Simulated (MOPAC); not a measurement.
# Si2NH5F (SMILES F[SiH2]N[SiH2]) at PM7, part 2 of 2

MOPAC 23.2.5. The steps go on from the part before.

## 3. The singlet cation: a structure relaxation at PM7

File fh5nsi2.mop:

```
PM7 CHARGE=1 GNORM=0.05 SINGLET DISP CYCLES=300 AUX(PRECISION=6) THREADS=1
FH5NSi2 optimise

F     -1.790640 +1     1.101950 +1    -1.140969 +1
Si    -0.296930 +1     1.203976 +1    -0.638246 +1
N      0.353802 +1    -0.420670 +1    -0.352570 +1
Si     0.140297 +1    -1.464935 +1     1.038439 +1
H      0.495153 +1     1.842418 +1    -1.690452 +1
H     -0.276178 +1     2.016675 +1     0.579006 +1
H      0.738439 +1    -0.888071 +1    -1.202094 +1
H     -0.425096 +1    -0.937843 +1     2.248940 +1
H      0.606434 +1    -2.813894 +1     0.879690 +1
```

Started as:

```console
mopac fh5nsi2.mop
```

fh5nsi2.out, cut to the lines that bear on the results:

```text
MOPAC v23.2.5
PM7 CALCULATION RESULTS
[...]
 *  GNORM      - EXIT WHEN GRADIENT NORM DROPS BELOW 0.050
[...]
           Empirical Formula: H5 N F Si2  =     9 atoms
      MOLECULAR POINT GROUP   :   C1
[...]
 CYCLE:     1 TIME:   0.008 TIME LEFT:  2.00D  GRAD.:   104.883 HEAT:  74.94704
[...]
 CYCLE:    87 TIME:   0.004 TIME LEFT:  2.00D  GRAD.:     0.033 HEAT:  69.46925
[...]
     SCF FIELD WAS ACHIEVED
[...]
                              SUM =         69.46926 KCAL/MOL = FINAL HEAT OF FORMATION
          TOTAL ENERGY            =       -917.09968 EV
          ELECTRONIC ENERGY       =      -2305.29965 EV
          CORE-CORE REPULSION     =       1388.19997 EV
          COSMO AREA              =        133.31 SQUARE ANGSTROMS
          COSMO VOLUME            =        128.69 CUBIC ANGSTROMS
          GRADIENT NORM           =          0.03305          =       0.01102 PER ATOM
          IONIZATION POTENTIAL    =         16.415026 EV
          HOMO LUMO ENERGIES (EV) =        -16.415 -7.046
          NO. OF FILLED LEVELS    =         12
          MOLECULAR WEIGHT        =         94.2156         POINT GROUP:  Cs
[...]
              NET ATOMIC CHARGES AND DIPOLE CONTRIBUTIONS
  ATOM NO.   TYPE          CHARGE      No. of ELECS.   s-Pop       p-Pop       d-Pop
    1          F          -0.300992        7.3010     1.91962     5.38137
    2         Si           0.459433        3.5406     0.90967     2.39734     0.23355
    3          N          -0.602676        5.6027     1.55836     4.04432
    4         Si           0.545491        3.4545     0.99870     2.30722     0.14859
    5          H           0.130998        0.8690     0.86900
    6          H           0.130992        0.8690     0.86901
    7          H           0.342785        0.6572     0.65722
    8          H           0.151619        0.8484     0.84838
    9          H           0.142350        0.8576     0.85765
 DIPOLE           X         Y         Z       TOTAL
 POINT-CHG.     4.081    -3.497     1.180     5.502
 HYBRID        -0.370    -0.525     0.408     0.761
 SUM            3.711    -4.022     1.587     5.698
[...]
 * JOB ENDED NORMALLY *
[...]
```

Wall time 0.44 s (1 thread of Arm Neoverse N1, shared host).

The path in brief:

```
step  energy from the first frame kept (eV)  largest force (eV/Å)
   0                                 0.0000                3.1956
   4                                -0.1756                0.5722
   8                                -0.1888                0.1199
  12                                -0.1918                0.0406
  16                                -0.1920                0.0197
  20                                -0.1924                0.0490
  24                                -0.1932                0.0343
  28                                -0.1942                0.0391
  32                                -0.1956                0.0456
  36                                -0.1974                0.1121
  40                                -0.2052                0.1009
  44                                -0.2106                0.0737
  48                                -0.2155                0.1284
  52                                -0.2221                0.0498
  56                                -0.2263                0.1178
  60                                -0.2315                0.0995
  64                                -0.2347                0.1070
  68                                -0.2370                0.0539
  72                                -0.2374                0.0120
  76                                -0.2373                0.0282
  80                                -0.2375                0.0040
  84                                -0.2375                0.0020
  86                                -0.2375                0.0008
```

After the run. Bond lengths: F1–Si2 1.560 Å, Si2–N3 1.852 Å, N3–Si4 1.675 Å, Si2–H5 1.467 Å, Si2–H6 1.467 Å, N3–H7 1.061 Å, Si4–H8 1.458 Å, Si4–H9 1.457 Å. Some angles: F1–Si2–N3 104.2°, Si2–N3–Si4 128.5°, F1–Si2–H5 112.6°, F1–Si2–H6 112.6°, N3–Si2–H5 107.4°, N3–Si2–H6 107.4°, Si2–N3–H7 113.2°, Si4–N3–H7 118.3°, N3–Si4–H8 120.0°, N3–Si4–H9 116.5°.

## 4. Summary of results

What follows sums up all 2 parts.

Level: PM7.

```
                                                               quantity            value
                                    run 1, PM7: total energy at the end     -33.99119 Eh
                                              run 1, PM7: dipole moment           1.78 D
                                 run 1, PM7: HOMO energy (over α and β)         -8.60 eV
                                 run 1, PM7: LUMO energy (over α and β)         -0.84 eV
                                          run 1, PM7: dispersion energy     -0.67 kJ/mol
                                          run 1, PM7: heat of formation  -111.5 kcal/mol
                                                       run 1, PM7: ⟨S²⟩            0.751
                                singlet cation: total energy at the end     -33.70279 Eh
                                            singlet cation: HOMO energy        -16.41 eV
                                            singlet cation: LUMO energy         -7.05 eV
                                          singlet cation: HOMO–LUMO gap          9.37 eV
                                      singlet cation: dispersion energy     -0.66 kJ/mol
                                      singlet cation: heat of formation    69.5 kcal/mol
adiabatic ionisation energy (to the singlet cation, no zero-point term)         7.848 eV
```

**Reading.** The adiabatic ionisation energy (to the singlet cation, no zero-point term) is 7.85 eV (757 kJ/mol). The optimisation (run 1, PM7) took 57 steps and changed the energy by -0.609 eV. The optimisation (singlet cation) took 86 steps and changed the energy by -0.238 eV.
